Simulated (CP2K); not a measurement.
**CH3ClFSSb (SMILES C[S][Sb]([F])[Cl]): GFN2-xTB**

Aim: the vertical electron affinity of CH3ClFSSb at GFN2-xTB, from 2 runs. 

The results are computed with CP2K 2026.2.

2 further runs of the same task are left out: 2 set aside as unsound or not needed.

### 1 The system as given

CH3ClFSSb: 8 atoms, total charge 0, spin state singlet. SMILES: `C[S][Sb]([F])[Cl]`. The shape comes from GFN2-xTB, which is rough for such elements, and wasn't checked as a minimum. This is one conformer, not always the lowest.

Bond lengths: C1–S2 1.822 Å, S2–Sb3 2.432 Å, Sb3–F4 2.048 Å, Sb3–Cl5 2.336 Å, C1–H6 1.086 Å, C1–H7 1.084 Å, C1–H8 1.085 Å. Angles: C1–S2–Sb3 98.8°, S2–Sb3–F4 92.0°, S2–Sb3–Cl5 94.7°, F4–Sb3–Cl5 95.1°, S2–C1–H6 110.4°, S2–C1–H7 105.8°, S2–C1–H8 109.6°, H6–C1–H7 109.9°, H6–C1–H8 111.2°, H7–C1–H8 109.9°.

### 2 Energy and gradient at GFN2-xTB

Contents of qs.inp:

```
&FORCE_EVAL
   METHOD QUICKSTEP
   &DFT
      ! Quickstep
      &QS
         METHOD XTB
         EPS_DEFAULT 1.0E-10
         &XTB
            GFN_TYPE TBLITE
            &TBLITE
               METHOD GFN2
            &END TBLITE
            CHECK_ATOMIC_CHARGES F
         &END XTB
      &END QS
      &POISSON
         PERIODIC NONE
         POISSON_SOLVER ANALYTIC
      &END POISSON
      ! self-consistent field
      &SCF
         SCF_GUESS ATOMIC
         EPS_SCF 1.0E-07
         MAX_SCF 150
         ADDED_MOS 2
         &DIAGONALIZATION
            ALGORITHM STANDARD
         &END DIAGONALIZATION
         &MIXING
            METHOD DIRECT_P_MIXING
            ALPHA 0.4
         &END MIXING
         &SMEAR ON
            METHOD FERMI_DIRAC
            ELECTRONIC_TEMPERATURE [K] 300
         &END SMEAR
      &END SCF
      ! extra output
      &PRINT
         &MOMENTS
            PERIODIC F
            REFERENCE COM
            MAX_MOMENT 1
         &END MOMENTS
         &MO ON
            ENERGIES T
            OCCUPATION_NUMBERS T
            NDIGITS 6
            &EACH
               QS_SCF 0
            &END EACH
            ADD_LAST NUMERIC
         &END MO
         &HIRSHFELD OFF
         &END HIRSHFELD
      &END PRINT
   &END DFT
   ! atoms, cell and kinds
   &SUBSYS
      &CELL
         ABC 13.1 13.9 14.5
         PERIODIC NONE
      &END CELL
      &COORD
         C      0.545600    -0.666030     1.122060
         S      0.790470     0.941250     0.300610
         Sb    -0.098150     0.376520    -1.892160
         F     -1.855150    -0.298060    -1.084700
         Cl    -0.888210     2.528630    -2.340340
         H      1.251350    -1.396810     0.739660
         H      0.732000    -0.489740     2.175670
         H     -0.477890    -0.995750     0.979200
      &END COORD
      &TOPOLOGY
         &CENTER_COORDINATES
         &END CENTER_COORDINATES
      &END TOPOLOGY
   &END SUBSYS
   ! extra output
   &PRINT
      &FORCES ON
      &END FORCES
   &END PRINT
&END FORCE_EVAL

&GLOBAL
   PROJECT_NAME qs
   RUN_TYPE ENERGY_FORCE
   PRINT_LEVEL MEDIUM
&END GLOBAL
```

Started as:

```bash
$ OMP_NUM_THREADS=1 cp2k.psmp -i qs.inp > qs.out 2>&1
```

What it wrote:

```text
CP2K| version string:                                       CP2K version 2026.2
[...]
 GLOBAL| Method name                                                        CP2K
[...]
 GLOBAL| Run type                                                   ENERGY_FORCE
[...]
                             - Atoms:                                          8
[...]
                             - Spherical basis functions:                     38
[...]
 Number of electrons:                                                         32
[...]
  *** SCF run converged in    26 steps ***
[...]
  Fermi energy:                                                -0.31155315815753
[...]
 TB_DIPOLE| Moment [Debye]          2.71024318      -1.75632975      -0.73862237
 TB_DIPOLE| Derivative [a.u.]       0.00000000       0.00000000       0.00000000
[...]
 ENERGY| Total FORCE_EVAL ( QS ) energy [hartree]            -18.539192956042076
 FORCES| Atomic forces [hartree/bohr]
 FORCES|   Atom     x               y               z               |f|
 FORCES|      1 -4.41293081E-06 -2.92289948E-05  1.00217077E-04   1.04485744E-04
 FORCES|      2 -6.70392736E-05 -2.36909162E-05  4.00057804E-05   8.15842275E-05
 FORCES|      3  5.22978992E-05  8.87903750E-05 -2.43551951E-04   2.64454824E-04
 FORCES|      4  1.26995319E-05 -4.59908220E-06  5.30086129E-05   5.47023099E-05
 FORCES|      5  8.88253794E-06 -6.85358327E-05  3.20329035E-05   7.61719552E-05
 FORCES|      6 -1.39387163E-05  5.98275277E-06 -7.97732280E-05   8.12025187E-05
 FORCES|      7  6.38469464E-05 -2.85034349E-08  6.77746532E-05   9.31119594E-05
 FORCES|      8 -5.23359949E-05  3.13102016E-05  3.02861518E-05   6.80928489E-05
 FORCES| Sum     6.93686102E-17 -8.06781942E-17  1.75593318E-16
 FORCES| Total atomic force                                       2.05314365E-16
[...]
```

Wall time 0.3 s (1 thread of Arm Neoverse V1, shared host).

### 3 The doublet anion, same level

Contents of mol.inp:

```
&FORCE_EVAL
  METHOD QUICKSTEP
  &DFT
    CHARGE -1
    MULTIPLICITY 2
    UKS T
    &QS
      METHOD XTB
      EPS_DEFAULT 1.0E-10
      &XTB
        GFN_TYPE TBLITE
        &TBLITE
          METHOD GFN2
        &END TBLITE
        CHECK_ATOMIC_CHARGES F
      &END XTB
    &END QS
    &POISSON
      PERIODIC NONE
      POISSON_SOLVER ANALYTIC
    &END POISSON
    &SCF
      SCF_GUESS ATOMIC
      EPS_SCF 1.0E-07
      MAX_SCF 150
      ADDED_MOS 8
      &DIAGONALIZATION
        ALGORITHM STANDARD
      &END DIAGONALIZATION
      &MIXING
        METHOD DIRECT_P_MIXING
        ALPHA 0.4
      &END MIXING
      &SMEAR ON
        METHOD FERMI_DIRAC
        ELECTRONIC_TEMPERATURE [K] 300
      &END SMEAR
    &END SCF
    &PRINT
      &MOMENTS
        PERIODIC F
        REFERENCE COM
        MAX_MOMENT 1
      &END MOMENTS
      &MO ON
        ENERGIES T
        OCCUPATION_NUMBERS T
        NDIGITS 6
        &EACH
          QS_SCF 0
        &END EACH
        ADD_LAST NUMERIC
      &END MO
      &HIRSHFELD OFF
      &END HIRSHFELD
    &END PRINT
  &END DFT
  &SUBSYS
    &CELL
      ABC 13.1 13.9 14.5
      PERIODIC NONE
    &END CELL
    &COORD
      C      0.545600    -0.666030     1.122060
      S      0.790470     0.941250     0.300610
      Sb    -0.098150     0.376520    -1.892160
      F     -1.855150    -0.298060    -1.084700
      Cl    -0.888210     2.528630    -2.340340
      H      1.251350    -1.396810     0.739660
      H      0.732000    -0.489740     2.175670
      H     -0.477890    -0.995750     0.979200
    &END COORD
    &TOPOLOGY
      &CENTER_COORDINATES
      &END CENTER_COORDINATES
    &END TOPOLOGY
  &END SUBSYS
  &PRINT
    &FORCES ON
    &END FORCES
  &END PRINT
&END FORCE_EVAL
&GLOBAL
  PROJECT mol
  RUN_TYPE ENERGY_FORCE
  PRINT_LEVEL MEDIUM
&END GLOBAL
```

Started as:

```bash
$ OMP_NUM_THREADS=1 cp2k.psmp mol.inp > mol.out
```

What it wrote:

```text
CP2K| version string:                                       CP2K version 2026.2
[...]
 GLOBAL| Method name                                                        CP2K
[...]
 GLOBAL| Run type                                                   ENERGY_FORCE
[...]
                             - Atoms:                                          8
[...]
                             - Spherical basis functions:                     38
[...]
 Number of electrons:                                                         17
[...]
  *** SCF run converged in    27 steps ***
[...]
  Fermi energy:                                                -0.06954956572989
[...]
 TB_DIPOLE| Moment [Debye]          2.49944332      -2.67938499      -3.12395866
 TB_DIPOLE| Derivative [a.u.]       0.00000000       0.00000000       0.00000000
[...]
 ENERGY| Total FORCE_EVAL ( QS ) energy [hartree]            -18.716474181658210
 FORCES| Atomic forces [hartree/bohr]
 FORCES|   Atom     x               y               z               |f|
 FORCES|      1 -8.90145464E-04  1.83780522E-03  6.06122969E-03   6.39596688E-03
 FORCES|      2  1.07467882E-03 -3.44875547E-03  1.26712086E-03   3.82811235E-03
 FORCES|      3  8.69388141E-02 -2.45942200E-02 -2.74155524E-02   9.44184599E-02
 FORCES|      4 -5.92348708E-02 -6.58810753E-03  2.53581155E-02   6.47704184E-02
 FORCES|      5 -2.84791865E-02  3.53569584E-02 -5.70652993E-03   4.57574372E-02
 FORCES|      6 -2.03292697E-04 -2.81735970E-04 -1.53233895E-03   1.57123064E-03
 FORCES|      7 -1.34611677E-04 -2.34726817E-03  3.32610755E-03   4.07317808E-03
 FORCES|      8  9.28614127E-04  6.53234488E-05 -1.35815235E-03   1.64656283E-03
 FORCES| Sum     3.25260652E-18 -1.29372424E-16 -7.24247051E-17
 FORCES| Total atomic force                                       1.48300848E-16
[...]
```

It took 0.37 s on 1 thread of Arm Neoverse V1, shared host.

### 4 Summary of results

Level: GFN2-xTB.

| quantity | value |
| --- | --- |
| singlet CH3ClFSSb: total energy | -18.53919 Eh |
| singlet CH3ClFSSb: dipole moment (from atomic charges alone) | 3.31 D |
| singlet CH3ClFSSb: HOMO energy | -10.52 eV |
| singlet CH3ClFSSb: LUMO energy | -7.60 eV |
| singlet CH3ClFSSb: HOMO–LUMO gap | 2.92 eV |
| singlet CH3ClFSSb: largest force on an atom | 0.014 eV/Å |
| doublet anion: total energy | -18.71647 Eh |
| doublet anion: HOMO energy (highest over α and β) | -2.06 eV |
| doublet anion: LUMO energy (lowest over α and β) | -1.72 eV |
| doublet anion: largest force on an atom | 4.855 eV/Å |
| vertical electron affinity (to the doublet anion) | 4.824 eV |

At fixed nuclei the extra electron is bound by 4.82 eV (111 kcal/mol). A minimal valence basis can't be trusted even for the sign of an electron affinity. No empirical shift is applied, and without it xTB methods put this difference several eV too high. The dipole (singlet CH3ClFSSb) comes from point charges on the atoms alone, without atomic dipoles, so it is partial.
